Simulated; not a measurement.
# C2H3O (SMILES C=C[O]): UHF/aug-cc-pVDZ

Aim: the electronic atomisation energy of C2H3O at UHF/aug-cc-pVDZ, from 4 runs. 

Program for the calculation: unnamed code.

33 further runs of the same task are left out: 33 set aside as unsound or not needed. Runs told in other sessions of the task aren't counted.

**1. The system as given**

The species is C2H3O (6 atoms), meant as a doublet with charge 0. As SMILES, `C=C[O]`. Geometry: relaxed at PBE0-D4/def2-TZVP.

Bond lengths: C1–C2 1.420 Å, C2–O3 1.226 Å, C1–H4 1.083 Å, C1–H5 1.083 Å, C2–H6 1.106 Å. Angles: C1–C2–O3 123.0°, C1–C2–H6 116.8°, O3–C2–H6 120.2°, C2–C1–H4 119.3°, C2–C1–H5 121.1°, H4–C1–H5 119.6°.

**2. A single-point energy at UHF/aug-cc-pVDZ**

input.yaml

```yaml
crystal:
  periodic: [false, false, false]
  atoms:
    - {symbol: C, position_ang: [-0.535600, 0.055800, -0.481000]}
    - {symbol: C, position_ang: [0.531200, -0.055700, 0.450000]}
    - {symbol: O, position_ang: [0.984900, -1.132800, 0.821000]}
    - {symbol: H, position_ang: [-0.977900, -0.844800, -0.889800]}
    - {symbol: H, position_ang: [-0.912600, 1.024000, -0.787600]}
    - {symbol: H, position_ang: [0.952100, 0.889600, 0.841100]}
basis:
  gaussian:
    orbitals: aug-cc-pVDZ
hamiltonian:
  xc: hf
output: {orbitals: {seedname: orbitals}}
magnetization:
  spin_polarized: true
  initial_magnetization: 1
accuracy: high
```

Started as:

```bash
$ dft run input.yaml --threads 1 --pin off --max-ram 2610MiB --events-out events.jsonl --progress --plain --runs-dir runs
```

What it wrote:

```text
Warning: RAYON_NUM_THREADS=1 ignored (pool sized by the plan → 1); use --threads N
Functional definition: HF
  name "HF"
  exchange = exact_x
  correlation = 0
1866 factors; integrals over basis functions are off by at most 2.9e-9 eV
mean field evaluation 1: about -4141.9454 eV, gradient 2.3e1 eV
mean field evaluation 2: about -4141.9804 eV, gradient 2.3e1 eV
mean field evaluation 4: about -4144.6561 eV, gradient 3.2e0 eV
mean field evaluation 8: about -4144.8996 eV, gradient 4.9e-1 eV
mean field evaluation 16: about -4144.9170 eV, gradient 1.7e-8 eV
mean field -4144.91698451 eV, -152.3228896550 hartree, gradient 2.4e-8 eV, S^2 0.911125; 0 other end points of the search recorded, 0 dependent functions left out
reference -4144.91698451 eV, -152.3228896550 hartree; 12, 11 occupied and 84, 85 virtual orbitals, 1866 factors
Total energy: -4144.91698451 eV, -152.3228896550 hartree
```

Wall time 2.8 s (1 thread of Arm Neoverse V2, shared host); peak memory 0.25 GiB.

**3. The C atom, same level**

job.yaml

```yaml
crystal:
  periodic: [false, false, false]
  atoms:
    - {symbol: C, position_ang: [0.000000, 0.000000, 0.000000]}
basis:
  gaussian: {orbitals: aug-cc-pVDZ}
magnetization: {spin_polarized: true, initial_magnetization: 2}
accuracy: high
hamiltonian: {xc: hf}
```

Run the same way, it converges to -37.68776 Eh (log not shown).

**4. The H atom**

job.yaml

```yaml
basis:
  gaussian: {orbitals: aug-cc-pVDZ}
crystal:
  periodic: [false, false, false]
  atoms:
    - {symbol: H, position_ang: [0.000000, 0.000000, 0.000000]}
magnetization: {spin_polarized: true, initial_magnetization: 1}
hamiltonian: {xc: hf}
accuracy: high
```

Run the same way, it converges to -0.49933 Eh (log not shown).

**5. The O atom, same level**

run.yaml

```yaml
crystal:
  periodic: [false, false, false]
  atoms:
    - {symbol: O, position_ang: [0.000000, 0.000000, 0.000000]}
basis:
  gaussian:
    orbitals: aug-cc-pVDZ
magnetization:
  spin_polarized: true
  initial_magnetization: 2
hamiltonian:
  xc: hf
accuracy: high
```

Run the same way, it converges to -74.79660 Eh (log not shown).

**6. Outcome**

At UHF/aug-cc-pVDZ:

| quantity | value |
| --- | --- |
| molecule: total energy | -152.32289 Eh |
| molecule: HOMO energy (highest over α and β) | -11.43 eV |
| molecule: LUMO energy (lowest over α and β) | 0.94 eV |
| molecule: ⟨S²⟩ | 0.911 |
| C atom: total energy | -37.68776 Eh |
| C atom: ⟨S²⟩ | 2.010 |
| H atom: total energy | -0.49933 Eh |
| H atom: ⟨S²⟩ | 0.750 |
| O atom: total energy | -74.79660 Eh |
| O atom: ⟨S²⟩ | 2.008 |
| electronic atomisation energy | 17.762 eV |

In words: Taking the molecule apart into free atoms costs 17.76 eV (1714 kJ/mol), before zero-point energy and without spin-orbit coupling. Hartree–Fock lacks the correlation of the bonding pairs, which as a rule makes this value much too low; in minimal bases other errors can mask that. ⟨S²⟩ (molecule) is 0.91 where a pure doublet has 0.75: the reference is spin-contaminated.
